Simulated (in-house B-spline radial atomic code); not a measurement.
# Hs⁵³⁺: ionisation energy by several methods

Wanted: one ionisation energy, Hs⁵³⁺ to configuration [Kr] 4d10 4f8, up the ladder of functionals.

Program: in-house B-spline radial atomic code version 1. Level of theory: scalar-relativistic (X2C), several functionals, spin-polarised; spherical all-electron atom at the radial basis limit. These are calculated values, not measurements, unless marked.

**1. The system**

| Item | Value |
| --- | --- |
| element | hassium (Z = 108) |
| charge | +53 |
| electrons | 55 |
| configuration | [Kr] 4d10 4f9 |
| nucleus | Fermi, rms radius 5.967 fm |

The outer shells:

[Kr] 4d10 4f9
```
[Kr] core
4d [↑↓][↑↓][↑↓][↑↓][↑↓]
4f [↑↓][↑↓][↑ ][↑ ][↑ ][↑ ][↑ ]
```

Where spins are not typed, each open shell is filled with up spins first.

The configuration is taken from the isoelectronic series, and need not be the lowest at this charge.

**2. LDA (VWN5)**

Settings of the run:

```ini
Z = 108
electrons = 55.0
configuration = [Kr] 4d10 4f9
hamiltonian = x2c
method = lda,vwn
spin_polarised = True
nucleus = fermi
rms_radius = 5.966643181944908
mass_number = 269
atomic_mass = 269.133649
speed_of_light = 137.035999084
```

From the run's result record (rounded, not every field):

```text
status: converged
scf [iteration, energy, orbital gradient]:
  - [1, -40547.5911246, 7.6]
  - [2, -40712.2154456, 2.38]
  - [3, -40726.4348306, 0.849]
  - [4, -40728.2605127, 0.301]
  - [5, -40728.4891856, 0.0908]
  - [6, -40728.5140089, 0.00217]
  - [7, -40728.514018, 9.29e-06]
  - [8, -40728.514018, 1.45e-07]
energy [hartree]: {"total": -40728.514018, "kinetic": 56529.7160496, "nuclear": -106042.985484, "coulomb": 9323.3996291, "xc": -538.644212713}
orbitals [hartree, bohr; first row names the columns]:
  - ["name", "occ", "eps", "<r>", "<r^2>", "<1/r>", "r_max"]
  - ["1s up", 1.0, -6446.0112, 0.0094797, 0.00013538, 209.37, 0.0046622]
  - ["1s down", 1.0, -6446.0121, 0.0094797, 0.00013538, 209.37, 0.0046622]
  - ["2s up", 1.0, -1359.5364, 0.042878, 0.0022593, 51.882, 0.036579]
  - ["2s down", 1.0, -1359.5164, 0.042876, 0.0022592, 51.884, 0.036578]
  - ["2p up", 3.0, -1083.883, 0.04241, 0.0022326, 31.133, 0.032274]
  - ["2p down", 3.0, -1083.862, 0.042408, 0.0022324, 31.134, 0.032274]
  - ["3s up", 1.0, -424.74903, 0.11348, 0.014922, 17.63, 0.10604]
  - ["3s down", 1.0, -424.41452, 0.11343, 0.014908, 17.644, 0.106]
  - ["3p up", 3.0, -350.26354, 0.12076, 0.017058, 12.247, 0.11204]
  - ["3p down", 3.0, -349.89159, 0.12069, 0.017038, 12.256, 0.11199]
  - ["3d up", 5.0, -295.76626, 0.11238, 0.014734, 10.644, 0.093039]
  - ["3d down", 5.0, -295.45898, 0.11228, 0.014709, 10.653, 0.092973]
  - ["4s up", 1.0, -176.32091, 0.23809, 0.064176, 7.557, 0.23186]
  - ["4s down", 1.0, -175.83881, 0.23826, 0.064265, 7.5467, 0.23191]
  - ["4p up", 3.0, -150.9019, 0.2591, 0.076346, 5.7207, 0.25242]
  - ["4p down", 3.0, -150.46558, 0.25936, 0.07649, 5.7118, 0.25252]
  - ["4d up", 5.0, -129.95011, 0.26469, 0.080362, 5.0484, 0.25391]
  - ["4d down", 5.0, -129.52386, 0.26505, 0.080572, 5.0393, 0.25406]
  - ["4f up", 7.0, -112.23276, 0.24585, 0.06873, 4.7003, 0.2098]
  - ["4f down", 2.0, -111.72334, 0.24629, 0.069005, 4.6941, 0.21003]
sum_r [bohr^k]: {"-1": 1066.7, "1": 9.327665, "2": 2.308256}
radius_at_0.001 [bohr]: 0.8095
radius_enclosing [bohr]: {"0.5": 0.1487, "0.9": 0.3239, "0.99": 0.4616}
slater [hartree]:
  F0(4d up,4d up): 3.3897
  F2(4d up,4d up): 1.715
  F4(4d up,4d up): 1.1654
  F0(4d up,4d down): 3.3874
  F2(4d up,4d down): 1.7142
  F4(4d up,4d down): 1.1648
  F0(4d up,4f up): 3.4892
  F2(4d up,4f up): 1.7278
  F4(4d up,4f up): 1.1195
  G1(4d up,4f up): 1.7408
  G3(4d up,4f up): 1.2106
  G5(4d up,4f up): 0.89215
  F0(4d up,4f down): 3.4864
  F2(4d up,4f down): 1.7266
  F4(4d up,4f down): 1.1188
  F0(4d down,4d down): 3.3851
  F2(4d down,4d down): 1.7134
  F4(4d down,4d down): 1.1642
  F0(4d down,4f up): 3.4867
  F2(4d down,4f up): 1.7267
  F4(4d down,4f up): 1.1187
  F0(4d down,4f down): 3.484
  F2(4d down,4f down): 1.7255
  F4(4d down,4f down): 1.1181
  G1(4d down,4f down): 1.7416
  G3(4d down,4f down): 1.2101
  G5(4d down,4f down): 0.89145
  F0(4f up,4f up): 3.6777
  F2(4f up,4f up): 1.9692
  F4(4f up,4f up): 1.2907
  F6(4f up,4f up): 0.94626
  F0(4f up,4f down): 3.6744
  F2(4f up,4f down): 1.9667
  F4(4f up,4f down): 1.2889
  F6(4f up,4f down): 0.94482
  F0(4f down,4f down): 3.6711
  F2(4f down,4f down): 1.9642
  F4(4f down,4f down): 1.287
  F6(4f down,4f down): 0.9434
ionisation_energy [hartree]: 113.366921
```

It took 0.24 s on 1 thread, shared host.

The run also solves the next ion with the same method; the record keeps the difference, ionisation_energy. radius_at_0.001 is where the density falls to 0.001 electrons per bohr³.

Radial density 4πr²n(r) and radial functions P(r) = rR(r):

| r (bohr) | 4πr²n | 4d down | 4f down |
| --- | --- | --- | --- |
| 0.000946 | 89.55 | 0.0002 | 0.0000 |
| 0.00136 | 116.9 | 0.0004 | 0.0000 |
| 0.00195 | 146.1 | 0.0010 | 0.0000 |
| 0.00281 | 172.6 | 0.0025 | 0.0000 |
| 0.00403 | 187.9 | 0.0061 | 0.0000 |
| 0.00580 | 184.3 | 0.0150 | 0.0002 |
| 0.00833 | 162.3 | 0.0361 | 0.0006 |
| 0.0120 | 141.5 | 0.0855 | 0.0023 |
| 0.0172 | 155.2 | 0.1911 | 0.0078 |
| 0.0247 | 203.7 | 0.4002 | 0.0257 |
| 0.0355 | 220.4 | 0.7522 | 0.0799 |
| 0.0510 | 179.4 | 1.1900 | 0.2253 |
| 0.0733 | 189.8 | 1.4092 | 0.5569 |
| 0.105 | 208.3 | 0.8685 | 1.1410 |
| 0.151 | 133.6 | -0.6293 | 1.8473 |
| 0.218 | 138.5 | -2.0476 | 2.1593 |
| 0.313 | 90.97 | -1.9342 | 1.6347 |
| 0.449 | 13.84 | -0.7981 | 0.6881 |
| 0.646 | 0.3046 | -0.1176 | 0.1214 |
| 0.928 | 0.0005253 | -0.0043 | 0.0061 |

Clear maxima of the radial density (full grid of the record): 0.0048, 0.030, 0.088, 0.22 bohr.

X-ray form factor of the spherical density:

| sinθ/λ (1/Å) | f (electrons) |
| --- | --- |
| 0 | 55.000 |
| 0.1 | 54.830 |
| 0.2 | 54.326 |
| 0.3 | 53.499 |
| 0.4 | 52.373 |
| 0.6 | 49.340 |
| 0.8 | 45.519 |
| 1 | 41.246 |
| 1.4 | 32.620 |
| 1.8 | 25.393 |
| 2.5 | 17.680 |
| 4 | 11.560 |
| 6 | 6.782 |

**3. SCAN**

Changes to the settings of step 2:

```diff
@@ -4,3 +4,3 @@
 hamiltonian = x2c
-method = lda,vwn
+method = scan,scan
 spin_polarised = True
```

Main fields:

```text
status: converged
scf [iteration, energy, orbital gradient]:
  - [1, -40753.2224392, 0.53]
  - [2, -40753.2469201, 0.0022]
  - [3, -40753.2469213, 0.00108]
  - [4, -40753.2469216, 0.000538]
  - [5, -40753.2469217, 1.86e-05]
  - [6, -40753.2469217, 3.09e-06]
  - [7, -40753.2469217, 3.4e-07]
energy [hartree]: {"total": -40753.2469217, "kinetic": 56594.4970954, "nuclear": -106109.575129, "coulomb": 9325.50804174, "xc": -563.67693007}
orbitals [hartree, bohr; first row names the columns]:
  - ["name", "occ", "eps", "<r>"]
  - ["1s up", 1.0, -6457.3506, 0.0094707]
  - ["1s down", 1.0, -6457.3517, 0.0094707]
  - ["2s up", 1.0, -1363.2904, 0.042829]
  - ["2s down", 1.0, -1363.268, 0.042828]
  - ["2p up", 3.0, -1085.9425, 0.042399]
  - ["2p down", 3.0, -1085.9187, 0.042397]
  - ["3s up", 1.0, -426.43921, 0.11334]
  - ["3s down", 1.0, -426.12312, 0.11327]
  - ["3p up", 3.0, -351.30753, 0.12069]
  - ["3p down", 3.0, -350.91325, 0.12058]
  - ["3d up", 5.0, -296.36569, 0.11241]
  - ["3d down", 5.0, -296.01305, 0.11228]
  - ["4s up", 1.0, -177.21598, 0.23811]
  - ["4s down", 1.0, -176.58345, 0.2384]
  - ["4p up", 3.0, -151.57412, 0.25881]
  - ["4p down", 3.0, -151.00326, 0.25922]
  - ["4d up", 5.0, -130.30956, 0.26447]
  - ["4d down", 5.0, -129.73529, 0.26501]
  - ["4f up", 7.0, -112.35233, 0.24585]
  - ["4f down", 2.0, -111.65462, 0.24646]
sum_r [bohr^k]: {"-1": 1067.483, "1": 9.324705, "2": 2.306054}
ionisation_energy [hartree]: 113.274558
```

It took 0.46 s on 1 thread, shared host.

Meta-GGA runs start from a PBE run whose iterations are not counted.

**4. PW91**

Changes to the settings of step 3:

```diff
@@ -4,3 +4,3 @@
 hamiltonian = x2c
-method = scan,scan
+method = pw91,pw91
 spin_polarised = True
```

Main fields:

```text
status: converged
scf [iteration, energy, orbital gradient]:
  - [1, -40575.6653055, 7.65]
  - [2, -40740.775313, 2.34]
  - [3, -40754.7072294, 0.838]
  - [4, -40756.5067927, 0.293]
  - [5, -40756.7342443, 0.0888]
  - [6, -40756.7585141, 0.00203]
  - [7, -40756.7585225, 7.15e-06]
  - [8, -40756.7585225, 1.49e-07]
energy [hartree]: {"total": -40756.7585225, "kinetic": 56615.8792249, "nuclear": -106131.022916, "coulomb": 9325.5661909, "xc": -567.181021836}
orbitals [hartree, bohr; first row names the columns]:
  - ["name", "occ", "eps", "<r>"]
  - ["1s up", 1.0, -6452.484, 0.0094689]
  - ["1s down", 1.0, -6452.4848, 0.0094689]
  - ["2s up", 1.0, -1360.8161, 0.04284]
  - ["2s down", 1.0, -1360.8035, 0.042839]
  - ["2p up", 3.0, -1084.1711, 0.042398]
  - ["2p down", 3.0, -1084.1572, 0.042397]
  - ["3s up", 1.0, -425.10632, 0.1134]
  - ["3s down", 1.0, -424.77828, 0.11333]
  - ["3p up", 3.0, -350.35471, 0.12072]
  - ["3p down", 3.0, -349.98295, 0.12064]
  - ["3d up", 5.0, -295.78806, 0.11236]
  - ["3d down", 5.0, -295.48755, 0.11225]
  - ["4s up", 1.0, -176.47107, 0.23797]
  - ["4s down", 1.0, -175.98033, 0.23817]
  - ["4p up", 3.0, -150.97906, 0.259]
  - ["4p down", 3.0, -150.54009, 0.25927]
  - ["4d up", 5.0, -129.9879, 0.26463]
  - ["4d down", 5.0, -129.557, 0.26502]
  - ["4f up", 7.0, -112.24358, 0.24587]
  - ["4f down", 2.0, -111.71884, 0.24636]
sum_r [bohr^k]: {"-1": 1067.772, "1": 9.325919, "2": 2.30735}
ionisation_energy [hartree]: 113.360798
```

Run time: 0.37 s. Hardware: 1 thread, shared host.

**5. Results**

| method | rung | total energy (hartree) | ΔSCF (eV) | −ε highest (eV) |
| --- | --- | --- | --- | --- |
| LDA (VWN5) | LDA | -40728.5140 | 3084.87 | 3040.15 (4f down) |
| PW91 | GGA | -40756.7585 | 3084.70 | 3040.02 (4f down) |
| SCAN | meta-GGA | -40753.2469 | 3082.36 | 3038.28 (4f down) |

**Reading.** For the ionisation energy the methods span 2.51 eV, from SCAN (3082.36 eV) to LDA (VWN5) (3084.87 eV), which is 0.081 % of the mean. No tabulated value is at hand. Relativistic terms that a run leaves out are large in so heavy an atom.

Members of this set that are not shown: 4 used exact exchange with fractional occupations of an open shell, which is unsound here.

What each method cost (CPU seconds, one thread, shared host; runs marked * also made radial tables):

| method | CPU time |
| --- | --- |
| LDA (VWN5)* | 0.24 s |
| PW91 | 0.37 s |
| SCAN* | 0.46 s |
